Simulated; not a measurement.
**Mn3Al (Fm-3m): from the first guess to the electronic structure**

What volume does Mn3Al (Fm-3m) take, and is it a metal or an insulator at this level? The pressure is brought towards zero step by step, and the electronic structure follows.

Program: an electronic-structure code. Level of theory: DFT PBE, scalar-relativistic, plane waves, PAW. These are calculated values, not measurements.

Spin polarisation is switched off on purpose; where the compound carries moments, volume, stiffness and gap are then not the real material's.

### 1 Starting point

The structure is cubic, space group Fm-3m (No. 225). Conventional cell: a = 5.716 Å, b = 5.716 Å, c = 5.716 Å, α = 90.00°, β = 90.00°, γ = 90.00°. Around Mn (site symmetry -43m) lie 4 Al at 2.48 Å and 4 Mn at 2.48 Å. Around Mn (site symmetry m-3m) lie 8 Mn at 2.48 Å. Al (site symmetry m-3m) is surrounded by 8 Mn at 2.48 Å.

As a file:

```
CELL_PARAMETERS angstrom
0.00000 2.85803 2.85803
2.85803 0.00000 2.85803
2.85803 2.85803 0.00000
ATOMIC_POSITIONS crystal
Mn 0.75000 0.75000 0.75000
Mn 0.25000 0.25000 0.25000
Mn 0.00000 0.00000 0.00000
Al 0.50000 0.50000 0.50000
```

### 2 At the starting volume

input.yaml reads:

```yaml
crystal:
  lattice:
    - [0.0, 2.858028, 2.858028]
    - [2.858028, 0.0, 2.858028]
    - [2.858028, 2.858028, 0.0]
  atoms:
    - { symbol: Mn, position: [0.75, 0.75, 0.75] }
    - { symbol: Mn, position: [0.25, 0.25, 0.25] }
    - { symbol: Mn, position: [0.0, 0.0, 0.0] }
    - { symbol: Al, position: [0.5, 0.5, 0.5] }
basis:
  ecutwfc: 420
  ecutrho_ratio: 4
kpoints:
  mp_grid: { grid: [12, 12, 12] }
hamiltonian:
  xc: pbe
scf:
  occupations: { method: gaussian, width: 0.05 }
output:
  forces: true
  stress: true
  eigenvalues: true
```

Command:

```console
> dft run input.yaml --threads 1 --pin off --max-ram 2560MiB --backend cpu --events-out ev --progress --plain --runs-dir out
```

The runs that follow: Next volume: 11.248 Å³/atom; A step to a new volume; The electronic structure.

What does the calculation give? Wanted: space group; conventional cell; volume; pressure; gap; states at the Fermi level; Bader charges.

The runs gave:

```
                 quantity                                                                      value
              space group                                                            Fm-3m (No. 225)
        conventional cell  a = 5.668 Å, b = 5.668 Å, c = 5.668 Å, α = 90.00°, β = 90.00°, γ = 90.00°
                   volume                                                             11.378 Å³/atom
                 pressure                                                                   0.00 GPa
                      gap                                                               none (metal)
states at the Fermi level    about 6.4 (mean within 0.5 eV; 8.2 at the level itself) per eV per cell
            Bader charges                                                Mn -0.75, -0.12; Al +1.62 e
```

From the first run shown, the volume went from 11.67 to 11.38 Å³/atom (-2.5 %) in 3 runs, where the pressure is zero within 0.01 GPa. It comes out metallic; the largest share of the states at the Fermi level is Mn 3d (97 % of the projected weight). The Bader partition leaves Al most positive, at +1.62 e. Spin polarisation wasn't allowed in this run.

Run times: 4 timed runs behind this (inputs of 4 atoms) took 1.4 to 26 s of wall time each, on one thread of AMD EPYC 9R45 (Zen 5). The hosts were shared with other jobs. The program was a development build.
